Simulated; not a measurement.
**F on a two-dimensional sheet of SnGe of the honeycomb type: a line through a two-coordinate scan**

How does the energy of F on a two-dimensional sheet of SnGe of the honeycomb type (2 atoms of substrate and one adsorbate in a 1 × 1 cell) vary with position of F3 along the second surface vector, from above Ge1, at position of F3 along the first surface vector, from above Ge1 = 0.000?

Method: DFT PBE+D3(BJ), scalar-relativistic, plane waves, PAW.

6 further runs of the same task are left out: 6 set aside as unsound or not needed. Runs told in other sessions of the task aren't counted.

### Step 1. Starting point

It takes space group P3m1 (No. 156, trigonal). Conventional cell: a = 4.338 Å, b = 4.338 Å, c = 18.077 Å, α = 90.00°, β = 90.00°, γ = 120.00°. Ge (site symmetry 3m) has 3 Sn at 2.62 Å in its first shell of neighbours. Sn (site symmetry 3m) is surrounded by 3 Ge at 2.62 Å.

Coordinates:

```xyz
2
Lattice="4.3384 0.0000 0.0000 -2.1692 3.7572 0.0000 0.0000 0.0000 18.0771" Properties=species:S:1:pos:R:3 pbc="T T T"
Ge    0.0000    2.5048    4.7771
Sn    2.1692    1.2524    4.0000
```

This is the clean substrate in the cell of the map, relaxed beforehand with the same method.

### Step 2. Plan of the line

Atoms count from 1 in the order of the input.

F is moved over the surface cell at a fixed height above a rigid substrate; the origin of the map has the adsorbate above Ge1; the height is held at 2.50 Å.

The axes are (1) position of F3 along the first surface vector, from above Ge1: 9 values from 0.000 to 0.889, periodic; (2) position of F3 along the second surface vector, from above Ge1: 9 values from 0.000 to 0.889, periodic.

Nothing else is relaxed. Points are written as (first, second).

The two vectors of the plane (Å): (4.338, 0.000, 0.000); (-2.169, 3.757, 0.000).

### Step 3. Grid point (0/9, 0/9) of the map's two axes

A dipole layer in the vacuum cancels the field that periodic copies would set up if the slab's two faces differ.

The input, input.yaml:

```yaml
crystal:
  lattice:
    - [4.33840657, 0.0, 0.0]
    - [-2.169203285, 3.7571703016, 0.0]
    - [0.0, 0.0, 18.077093688]
  atoms:
    - { symbol: Ge, position: [0.3333333333, 0.6666666667, 0.2642622631] }
    - { symbol: Sn, position: [0.6666666667, 0.3333333333, 0.2212745073] }
    - { symbol: F, position: [0.3333333333, 0.6666666667, 0.4025588302], spin: 1.0 }
basis:
  ecutwfc: 420
kpoints:
  mp_grid: { grid: [6, 6, 1] }
hamiltonian:
  xc: pbe
  pseudopotentials: { kind: paw, paw: { folder: soft_1 } }
  dispersion: d3bj
scf:
  occupations: { method: gaussian, width: 0.05 }
output:
  forces: true
  eigenvalues: true
  populations: true
magnetization:
  spin_polarized: true
efield:
  axis: 3
  dipole_correction: true
  ramp_width: 0.04
```

Launch:

```bash
$ dft run input.yaml --threads 1 --pin off --max-ram 3072MiB --backend cpu --events-out ev --progress --plain --runs-dir out
```

Standard output, cut to the lines that bear on the results:

```text
Warning: RAYON_NUM_THREADS=1 ignored (pool sized by the plan → 1); use --threads N
[...]
Pseudopotentials: kind: paw
Pseudopotential: Ge, paw, valence charge 14, recommended cutoff 420 eV (normal), <dir>
Pseudopotential: Sn, paw, valence charge 14, recommended cutoff 420 eV (normal), <dir>
Pseudopotential: F, paw, valence charge 7, recommended cutoff 420 eV (normal), <dir>
Functional definition: PBE
[...]
Crystal: 3 atoms, lattice volume = 294.659 Å³
Basis set: ecut = 420 eV, 5779 PW (Γ), exchange–correlation on 60×60×250 points (8 copies of the dense FFT grid, shifted against one another)
Bands: 22, of which v1, the nominal top of the filled ones, is band 18 counted from 1 (17 counted from 0)
Symmetry: 6 space group operations
k-points: 7 of 36 (time reversal used)
[...]
Starting moments: Σ|m| = 1 μB on 1 of 3 sites
[...]
SCF iter   1: F=—  HF=-11127.425060 eV  |F-HF|=—  |Δ(HF+E_count)|=         —  Δρ=4.06e-2 (↑6.56e-3 ↓4.06e-2)  dr2=1.08e1  dr2_m=1.11e0  M=0.046 μB ∫|m|=0.162 μB  β_m=0.30  ethr=3.10e-3  p=0.000 e·Å  D=1.38e-6 V/Å  ΔV_dip=-0.00 eV  dr2_dipole=2.19e0  V_vac-E_F(+/−)=6.14/6.14 eV  ⟨swp⟩=7.1  [...]
spin=Collinear: Resta preconditioning applied to the charge; magnetization (m = ρ↑ − ρ↓) channel mixes plain (no charge-response kernel on spin).
[...]
spin=Collinear: LDOS preconditioning applied to the charge; magnetization (m = ρ↑ − ρ↓) channel mixes plain (no charge-response kernel on spin).
[...]
SCF iter  24: F=-11124.938063 eV  HF=-11124.938063 eV  |F-HF|=2.80e-10  |Δ(HF+E_count)|=   4.51e-9  Δρ=1.11e-7 (↑1.10e-7 ↓1.11e-7)  dr2=1.56e-11  dr2_m=3.08e-11  M=-0.000 μB ∫|m|=0.000 μB  ethr=1.20e-12  p=-0.509 e·Å  D=-3.12e-1 V/Å  ΔV_dip=5.65 eV  dr2_dipole=3.35e-13  [...]
WARN: the starting moments were not kept: the SCF closed with an absolute magnetisation of 2.0e-5 μB, where they sum to 1 μB in size (1 site). That is at most 0.1 of that sum. Measured as dr2_m measures the in/out step, that magnetisation stands 8.3e-11 eV from none, at or under the [...]
SCF converged after 24 iterations
Magnetization: -0.0000 μB (17.5000 up, 17.5000 down)
Absolute magnetization: 0.0000 μB (∫|ρ↑−ρ↓|, with the PAW one-centre terms)
Spin contamination: 0.0000 ħ² per cell (⟨S²⟩ above its minimum at these occupations)
Per-site moments (μB) at R_I (Å): [(5.624074985287177e-7, 1.0312500000806348), (-2.422344128677168e-6, 1.08180423077449), (3.281544697835624e-6, 1.0312500000806348)]
Free energy (F): -11124.938063 eV
[...]
E sigma→0 (E₀):  -11124.936706 eV
Entropy (-TS):   -0.002713 eV (-0.904 meV/atom)
Fermi energy:    -4.290060 eV
Dipole field:    D = -0.312300 V/Å  (p = -0.508546 e·Å, saw-weighted, corrected)
Work function:   Φ+ = 9.9852 eV   Φ− = 4.3398 eV
Levels:          The Fermi level and band energies are counted from a zero that moves with the ramp; work functions are not
[...]
--- Forces (eV/Å), atoms counted from 1 ---
  atom   1  Ge     0.00000000    -0.00000000     2.73425909
  atom   2  Sn     0.00000000     0.00000000     0.08001248
  atom   3  F     -0.00000000     0.00000000    -2.81428849
[...]
--- Band table (eV; the first three rows and the last of 14) ---
[... band rows left out ...]
[...]
--- Löwdin populations: 3 sites ---
  site symbol       q [e]    m [muB]
     0     Ge     13.8797     0.0000
     1     Sn     13.6555    -0.0000
     2      F      7.3540     0.0000
  spilling = 0.003166 (of n_electrons = 35.000000)
```

Wall time 19 s (1 thread of Arm Neoverse V2, shared host); peak memory 0.45 GiB.

From the log: work function 9.99 eV (top face), 4.34 eV (bottom face); dipole along +c -0.509 e·Å per cell.

### Step 4. The run at (0/9, 2/9) of the map's two axes

input.yaml: that of step 3 with these lines changed.

```diff
@@ -8,3 +8,3 @@
     - { symbol: Sn, position: [0.6666666667, 0.3333333333, 0.2212745073] }
-    - { symbol: F, position: [0.3333333333, 0.6666666667, 0.4025588302], spin: 1.0 }
+    - { symbol: F, position: [0.3333333333, 0.8888888889, 0.4025588302], spin: 1.0 }
 basis:
```

Launch:

```bash
$ dft run input.yaml --threads 1 --pin off --max-ram 3072MiB --backend cpu --events-out ev --progress --plain --runs-dir out
```

Standard output, cut to the lines that bear on the results:

```text
Warning: RAYON_NUM_THREADS=1 ignored (pool sized by the plan → 1); use --threads N
[...]
Pseudopotentials: kind: paw
Pseudopotential: Ge, paw, valence charge 14, recommended cutoff 420 eV (normal), <dir>
Pseudopotential: Sn, paw, valence charge 14, recommended cutoff 420 eV (normal), <dir>
Pseudopotential: F, paw, valence charge 7, recommended cutoff 420 eV (normal), <dir>
Functional definition: PBE
[...]
Crystal: 3 atoms, lattice volume = 294.659 Å³
Basis set: ecut = 420 eV, 5779 PW (Γ), exchange–correlation on 60×60×250 points (8 copies of the dense FFT grid, shifted against one another)
Bands: 22, of which v1, the nominal top of the filled ones, is band 18 counted from 1 (17 counted from 0)
Symmetry: 1 space group operations
k-points: 20 of 36 (time reversal used)
[...]
Starting moments: Σ|m| = 1 μB on 1 of 3 sites
[...]
Per-site moments (μB) at R_I (Å): [(0.04833461038052522, 1.0818042306735303), (0.08149034222027982, 1.0818042306735303), (0.4552215479806658, 1.1052745027798596)]
Free energy (F): -11124.608922 eV
[...]
E sigma→0 (E₀):  -11124.607130 eV
Entropy (-TS):   -0.003585 eV (-1.195 meV/atom)
Fermi energy:    -4.251145 eV
Dipole field:    D = -0.294117 V/Å  (p = -0.478937 e·Å, saw-weighted, corrected)
Work function:   Φ+ = 9.7567 eV   Φ− = 4.4400 eV
Levels:          The Fermi level and band energies are counted from a zero that moves with the ramp; work functions are not
[...]
--- Forces (eV/Å), atoms counted from 1 ---
  atom   1  Ge    -0.30160148     0.40169850     1.84990172
  atom   2  Sn     0.01624109    -0.02374314     0.14489647
  atom   3  F      0.28536263    -0.37795810    -1.99484317
[...]
--- Band table (eV; the first three rows and the last of 40) ---
[... band rows left out ...]
[...]
--- Löwdin populations: 3 sites ---
  site symbol       q [e]    m [muB]
     0     Ge     13.9145     0.0562
     1     Sn     13.6494     0.2979
     2      F      7.3289     0.4752
  spilling = 0.003062 (of n_electrons = 35.000000)
```

Wall time 2.7 min (1 thread of Arm Neoverse V2, shared host); peak memory 0.78 GiB.

Read from this run: work function 9.76 eV (top face), 4.44 eV (bottom face); dipole along +c -0.479 e·Å per cell.

### Step 5. The run at (0/9, 4/9) of the map's two axes

input.yaml: that of step 4 with these lines changed.

```diff
@@ -8,3 +8,3 @@
     - { symbol: Sn, position: [0.6666666667, 0.3333333333, 0.2212745073] }
-    - { symbol: F, position: [0.3333333333, 0.8888888889, 0.4025588302], spin: 1.0 }
+    - { symbol: F, position: [0.3333333333, 1.1111111111, 0.4025588302], spin: 1.0 }
 basis:
```

Launch:

```bash
$ dft run input.yaml --threads 1 --pin off --max-ram 3072MiB --backend cpu --events-out ev --progress --plain --runs-dir out
```

Standard output, cut to the lines that bear on the results:

```text
Warning: RAYON_NUM_THREADS=1 ignored (pool sized by the plan → 1); use --threads N
[...]
Pseudopotentials: kind: paw
Pseudopotential: Ge, paw, valence charge 14, recommended cutoff 420 eV (normal), <dir>
Pseudopotential: Sn, paw, valence charge 14, recommended cutoff 420 eV (normal), <dir>
Pseudopotential: F, paw, valence charge 7, recommended cutoff 420 eV (normal), <dir>
Functional definition: PBE
[...]
Crystal: 3 atoms, lattice volume = 294.659 Å³
Basis set: ecut = 420 eV, 5779 PW (Γ), exchange–correlation on 60×60×250 points (8 copies of the dense FFT grid, shifted against one another)
Bands: 22, of which v1, the nominal top of the filled ones, is band 18 counted from 1 (17 counted from 0)
Symmetry: 1 space group operations
k-points: 20 of 36 (time reversal used)
[...]
Starting moments: Σ|m| = 1 μB on 1 of 3 sites
[...]
Per-site moments (μB) at R_I (Å): [(0.06607850297926407, 1.0818042306735303), (0.044317837520071575, 1.0818042306735303), (0.5727078002589961, 1.3023429724854105)]
Free energy (F): -11124.275296 eV
[...]
E sigma→0 (E₀):  -11124.273559 eV
Entropy (-TS):   -0.003474 eV (-1.158 meV/atom)
Fermi energy:    -4.183318 eV
Dipole field:    D = -0.285721 V/Å  (p = -0.465266 e·Å, saw-weighted, corrected)
Work function:   Φ+ = 9.5944 eV   Φ− = 4.4295 eV
Levels:          The Fermi level and band energies are counted from a zero that moves with the ramp; work functions are not
[...]
--- Forces (eV/Å), atoms counted from 1 ---
  atom   1  Ge    -0.12359700     0.11168549     0.96553320
  atom   2  Sn    -0.02805649    -0.04380481     0.28796244
  atom   3  F      0.15166023    -0.06788147    -1.25351430
[...]
--- Band table (eV; the first three rows and the last of 40) ---
[... band rows left out ...]
[...]
--- Löwdin populations: 3 sites ---
  site symbol       q [e]    m [muB]
     0     Ge     13.9420     0.1078
     1     Sn     13.6409     0.1499
     2      F      7.3132     0.5899
  spilling = 0.002965 (of n_electrons = 35.000000)
```

It took 56 s on 1 thread of Arm Neoverse V2, shared host; peak memory 0.55 GiB.

Read from this run: work function 9.59 eV (top face), 4.43 eV (bottom face); dipole along +c -0.465 e·Å per cell.

(Part 1 of 2 ends here.)
